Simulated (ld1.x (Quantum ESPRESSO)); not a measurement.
# A PAW potential for Lu, from input to tests, part 2 of 2

Aim: build the potential from the settings below, then test how well it stands in for the atom: other configurations, scattering, ghost states and the plane-wave cutoff that it needs.

ld1.x (Quantum ESPRESSO) 7.5; PBE, scalar-relativistic. Step numbers count through all parts.

## (3) Transferability test

Input file Lu.test.in:

```
 &input
   title='Lu', zed=71., rel=1, dft='PBE', iswitch=2,
   config='[Xe] 4f14 5d1 6s2 6p0'
 /
 &test
   file_pseudo='Lu.UPF', nconf=8,
   configts(1)='4f14 5s2 5p6 5d1 6s2 6p0',
   configts(2)='4f14 5s2 5p6 5d1 6s1 6p0',
   configts(3)='4f14 5s2 5p6 5d1 6s0 6p0',
   configts(4)='4f14 5s2 5p6 5d0 6s0 6p0',
   configts(5)='4f14 5s1 5p6 5d1 6s2 6p0',
   configts(6)='4f14 5s2 5p6 5d2 6s0 6p0',
   configts(7)='4f13 5s2 5p6 5d2 6s2 6p0',
   configts(8)='4f14 5s2 5p6 5d1 6s0 6p1'
 /
```

Command:

```
$ ld1.x < Lu.test.in > Lu.test.out
```

Lu.test.out, the pseudopotential blocks, each with the warnings that came before it:

```text
     ---------------------- Testing the pseudopotential ----------------------

     Lu
     scalar relativistic calculation

     atomic number is 71.00   valence charge is 25.00
     dft =SLA  PW   PBX  PBC   lsd =0 sic =0 latt =0  beta=0.20 tr2=1.0E-14
     mesh =1271 r(mesh) = 100.71756 xmin = -7.00 dx = 0.01250

     n l     nl             e AE (Ry)        e PS (Ry)    De AE-PS (Ry)
     4 3     4F   1(14.00)       -0.70733       -0.70733        0.00000
     1 0     5S   1( 2.00)       -4.48772       -4.48768       -0.00004
     2 1     5P   1( 6.00)       -2.32704       -2.32708        0.00003
     3 2     5D   1( 1.00)       -0.12857       -0.12859        0.00002
     2 0     6S   1( 2.00)       -0.34244       -0.34241       -0.00002
     3 1     6P   1( 0.00)       -0.09884       -0.09885        0.00001

     eps = 4.7E-16  iter = 16

     Etot =  -29126.697660 Ry,  -14563.348830 Ha, -396288.910042 eV
     Etotps = -1079.837306 Ry,    -539.918653 Ha,  -14691.935009 eV

     Ekin =     984.114832 Ry,     492.057416 Ha,   13389.564403 eV
     Encl =   -1992.728632 Ry,    -996.364316 Ha,  -27112.454247 eV
     Ehrt =     529.065721 Ry,     264.532861 Ha,    7198.305842 eV
     Ecxc =    -600.289227 Ry,    -300.144614 Ha,   -8167.351008 eV
     (Ecc =    -105.552643 Ry,     -52.776321 Ha,   -1436.116864 eV)

     ---------------------- End of pseudopotential test ----------------------

     Warning: n=2, l=1 expected 0 nodes, found 1
     ---------------------- Testing the pseudopotential ----------------------

     Lu
     [...]
     n l     nl             e AE (Ry)        e PS (Ry)    De AE-PS (Ry)
     4 3     4F   1(14.00)       -1.20018       -1.20270        0.00252
     1 0     5S   1( 2.00)       -4.98116       -4.95470       -0.02646  !
     2 1     5P   1( 6.00)       -2.82057       -2.83844        0.01787  !
     3 2     5D   1( 1.00)       -0.57837       -0.59875        0.02037  !
     2 0     6S   1( 1.00)       -0.75043       -0.73488       -0.01555  !
     3 1     6P   1( 0.00)       -0.44222       -0.44040       -0.00182

     eps = 4.9E-15  iter = 27

     Etot =  -29126.156336 Ry,  -14563.078168 Ha, -396281.544964 eV
     Etotps = -1079.311079 Ry,    -539.655539 Ha,  -14684.775321 eV
     dEtot_ae =       0.541323 Ry
     dEtot_ps =       0.526227 Ry,   Delta E=       0.015096 Ry

     [...]
     ---------------------- End of pseudopotential test ----------------------

     BEWARE! Errors in PS-KS equations
     Warning: n=1, l=0 expected 0 nodes, found 1
     Warning: n=2, l=0 expected 1 nodes, found 3
     Warning: n=3, l=1 expected 1 nodes, found 6
     ---------------------- Testing the pseudopotential ----------------------

     Lu
     [...]
     n l     nl             e AE (Ry)        e PS (Ry)    De AE-PS (Ry)
     4 3     4F   1(14.00)       -1.78679       -0.20701       -1.57979  !
     1 0     5S   1( 2.00)       -5.56918       -5.54500       -0.02418  !
     2 1     5P   1( 6.00)       -3.40536       -0.30372       -3.10164  !
     3 2     5D   1( 1.00)       -1.10711       -1.03489       -0.07222  !
     2 0     6S   1( 0.00)       -1.21097       -1.21097        0.00000
     3 1     6P   1( 0.00)       -0.83773       -0.83773        0.00000

     eps = 2.1E-15  iter = 22

     Etot =  -29125.180370 Ry,  -14562.590185 Ha, -396268.266270 eV
     Etotps =  -541.768163 Ry,    -270.884082 Ha,   -7371.131371 eV
     dEtot_ae =       1.517289 Ry
     dEtot_ps =     538.069143 Ry,   Delta E=    -536.551854 Ry

     [...]
     ---------------------- End of pseudopotential test ----------------------

     ---------------------- Testing the pseudopotential ----------------------

     Lu
     [...]
     n l     nl             e AE (Ry)        e PS (Ry)    De AE-PS (Ry)
     4 3     4F   1(14.00)       -2.66105       -2.66321        0.00216
     1 0     5S   1( 2.00)       -6.44622       -6.45825        0.01203  !
     2 1     5P   1( 6.00)       -4.26010       -4.27122        0.01111  !
     3 2     5D   1( 0.00)       -1.84397       -1.82840       -0.01557  !
     2 0     6S   1( 0.00)       -1.80314       -1.80553        0.00239
     3 1     6P   1( 0.00)       -1.33444       -1.34754        0.01310  !

     eps = 5.7E-15  iter = 19

     Etot =  -29123.713530 Ry,  -14561.856765 Ha, -396248.308892 eV
     Etotps = -1076.868707 Ry,    -538.434354 Ha,  -14651.545162 eV
     dEtot_ae =       2.984130 Ry
     dEtot_ps =       2.968599 Ry,   Delta E=       0.015531 Ry

     [...]
     ---------------------- End of pseudopotential test ----------------------

     ---------------------- Testing the pseudopotential ----------------------

     Lu
     [...]
     n l     nl             e AE (Ry)        e PS (Ry)    De AE-PS (Ry)
     4 3     4F   1(14.00)       -1.67803       -1.69243        0.01440  !
     1 0     5S   1( 1.00)       -5.41269       -5.37190       -0.04080  !
     2 1     5P   1( 6.00)       -3.19901       -3.25117        0.05216  !
     3 2     5D   1( 1.00)       -0.79112       -0.86953        0.07841  !
     2 0     6S   1( 2.00)       -0.85967       -0.83647       -0.02319  !
     3 1     6P   1( 0.00)       -0.50453       -0.50442       -0.00011

     eps = 7.2E-15  iter = 20

     Etot =  -29121.768534 Ry,  -14560.884267 Ha, -396221.845874 eV
     Etotps = -1074.935614 Ry,    -537.467807 Ha,  -14625.244092 eV
     dEtot_ae =       4.929125 Ry
     dEtot_ps =       4.901692 Ry,   Delta E=       0.027433 Ry

     [...]
     ---------------------- End of pseudopotential test ----------------------
```

4 tests gave no usable energy difference (4f14 5s2 5p6 5d1 6s0 6p0; 4f14 5s2 5p6 5d2 6s0 6p0; 4f13 5s2 5p6 5d2 6s2 6p0; 4f14 5s2 5p6 5d1 6s0 6p1); the test run stopped with "negative rho".

Excitation and ionisation energies from 4f14 5s2 5p6 5d1 6s2 6p0, with the error of the potential. A star marks tests that logged a warning. The frozen-core shift comes from a second all-electron run, not shown, with the core orbitals held at their reference shape; it is that run's ΔE less the relaxed one.

```tsv
valence configuration	charge	ΔE all-electron (eV)	error AE − PS (meV)	frozen-core shift (meV)
4f14 5s2 5p6 5d1 6s1 6p0 *	+1	7.365	+205	+2.7
4f14 5s2 5p6 5d0 6s0 6p0	+3	40.601	+211	+12
4f14 5s1 5p6 5d1 6s2 6p0	+1	67.064	+373	+53
```

## (4) Logarithmic derivatives

Taken from the files of the generation run. The phase is arctan(r·u′/u) with u = r·R, unwrapped, with energies in Ry. A pole is an energy at which the radial function vanishes at the test radius. The pseudo phase is shifted by a multiple of π to meet the all-electron one at the reference energy. Levels narrower than the energy grid can be missing from the poles. The last column is the largest difference on the grid between −1 and +1 Ry.

| channel | radius (bohr) | reference (Ry) | poles AE | poles PS | window around the reference with phases within 0.05 rad (Ry) | largest difference near zero (rad) |
| --- | --- | --- | --- | --- | --- | --- |
| s | 4.18 | -0.34 | -4.49, 0.12, 3.24 | -4.49, 0.12, 3.23 | the whole range | 0.000 |
| p | 4.18 | -0.10 | -2.33, 0.81, 4.20 | -2.33, 0.80, 3.34 | below 1.6 | 0.004 |
| d | 4.18 | -0.13 | 0.03, 2.17 | 0.03, 2.15 | below 3.1 | 0.028 |
| f | 4.18 | -0.71 | -0.71, 1.71, 4.39 | -0.71, 1.71, 4.39 | the whole range | 0.000 |

Phases (rad) along the scan:

| E (Ry) | d AE | d PS | f AE | f PS |
| --- | --- | --- | --- | --- |
| -6.00 | 1.473 | 1.473 | 1.476 | 1.476 |
| -5.48 | 1.468 | 1.468 | 1.472 | 1.472 |
| -4.96 | 1.463 | 1.463 | 1.467 | 1.467 |
| -4.44 | 1.457 | 1.457 | 1.462 | 1.462 |
| -3.92 | 1.449 | 1.449 | 1.455 | 1.455 |
| -3.40 | 1.440 | 1.440 | 1.447 | 1.447 |
| -2.88 | 1.429 | 1.428 | 1.438 | 1.438 |
| -2.36 | 1.413 | 1.413 | 1.426 | 1.426 |
| -1.84 | 1.391 | 1.391 | 1.410 | 1.410 |
| -1.32 | 1.357 | 1.356 | 1.387 | 1.387 |
| -0.80 | 1.285 | 1.283 | 1.349 | 1.349 |
| -0.28 | 0.793 | 0.789 | -1.852 | -1.852 |
| 0.24 | -1.769 | -1.773 | -2.023 | -2.023 |
| 0.76 | -2.465 | -2.493 | -3.241 | -3.241 |
| 1.28 | -4.378 | -4.380 | -4.532 | -4.532 |
| 1.80 | -4.638 | -4.638 | -4.739 | -4.739 |
| 2.32 | -4.737 | -4.741 | -4.904 | -4.904 |
| 2.84 | -4.824 | -4.845 | -5.914 | -5.912 |
| 3.36 | -4.995 | -5.217 | -7.627 | -7.627 |
| 3.88 | -6.546 | -7.530 | -7.786 | -7.786 |
| 4.40 | -7.630 | -7.762 | -7.855 | -7.855 |
| 4.92 | -7.763 | -7.834 | -7.913 | -7.912 |

## (5) Cutoff and ghost test in a Bessel basis

This step uses the generator's waves and projectors in a separate script. Basis: spherical Bessel functions vanishing at 20 bohr, q² up to the cutoff; potential fixed at the reference.

All-electron valence levels (Ry): 5s -4.4877, 6s -0.3424, 5p -2.3270, 6p -0.0988, 5d -0.1286, 4f -0.7073. The lowest levels of each channel (Ry) by cutoff; the last column sums, over occupied levels, occupation times the distance from the level at 400 Ry. A positive value at high cutoff is not a bound level.

```csv
cutoff (Ry),s #1,s #2,p #1,p #2,d #1,f #1,Σ f·Δε (mRy)
8,-4.4717,-0.2948,-2.3245,-0.0988,-0.1284,0.0969,11403.1
18,-4.4875,-0.3405,-2.3270,-0.0988,-0.1286,0.0969,11264.7
35,-4.4877,-0.3424,-2.3270,-0.0988,-0.1286,0.0969,11260.1
55,-4.4877,-0.3424,-2.3270,-0.0988,-0.1286,0.0969,11259.8
90,-4.4877,-0.3425,-2.3270,-0.0988,-0.1286,-0.4804,3176.9
140,-4.4877,-0.3425,-2.3270,-0.0988,-0.1286,-0.7044,41.3
200,-4.4877,-0.3425,-2.3270,-0.0988,-0.1286,-0.7067,9.1
230,-4.4877,-0.3425,-2.3270,-0.0988,-0.1286,-0.7071,3.8
400,-4.4877,-0.3425,-2.3270,-0.0988,-0.1286,-0.7074,0.0
```

The sum stays within 10 mRy from 200 Ry and within 1 mRy only somewhere over 300 Ry. The sum leaves out empty levels, which can need more. Ghost test: no level below the all-electron spectrum of its channel (s, p, d, f tested).

## (6) Summary of results

This closing draws on all 2 parts.

| quantity | value |
| --- | --- |
| cutoffs for 10 and 1 mRy, occupied levels | 200 Ry and over 300 Ry |
| bound ghosts | none found |
| largest test error (AE − PS) | +373 meV, for 4f14 5s1 5p6 5d1 6s2 6p0 (4 tests unsolved) |
| largest phase difference near zero energy, channels read | 0.028 rad |
| lowest eigenvalue of the overlap (Bessel basis) | 0.018 (s) |

What this shows: The worst unpolarised test, 4f14 5s1 5p6 5d1 6s2 6p0, is off by 373 meV on 67.1 eV; by total energies transferability rates as poor. That test lies far up in energy; among those under 40 eV, nearer to bonding, the largest error is 205 meV. Freezing the core alone would shift it much less, so the error comes from the pseudisation. The test run broke off, so later configurations gave nothing; the verdict rests on few tests. The potential is very hard: the looser tolerance needs 200 Ry. The tighter tolerance needs over 300 Ry, and converged work needs a cutoff nearer that. The slowest occupied level is 4f: taken alone it needs 200 Ry to come within 1 mRy, against 21 Ry for 6s. The Bessel-basis test finds no level below the valence levels. Near zero energy the phases of the channels with partial waves agree within 0.028 rad.

Run time: the run behind this needed 5.2 s on one thread of Arm Neoverse V1. The machine was shared with other jobs, which can slow a run.
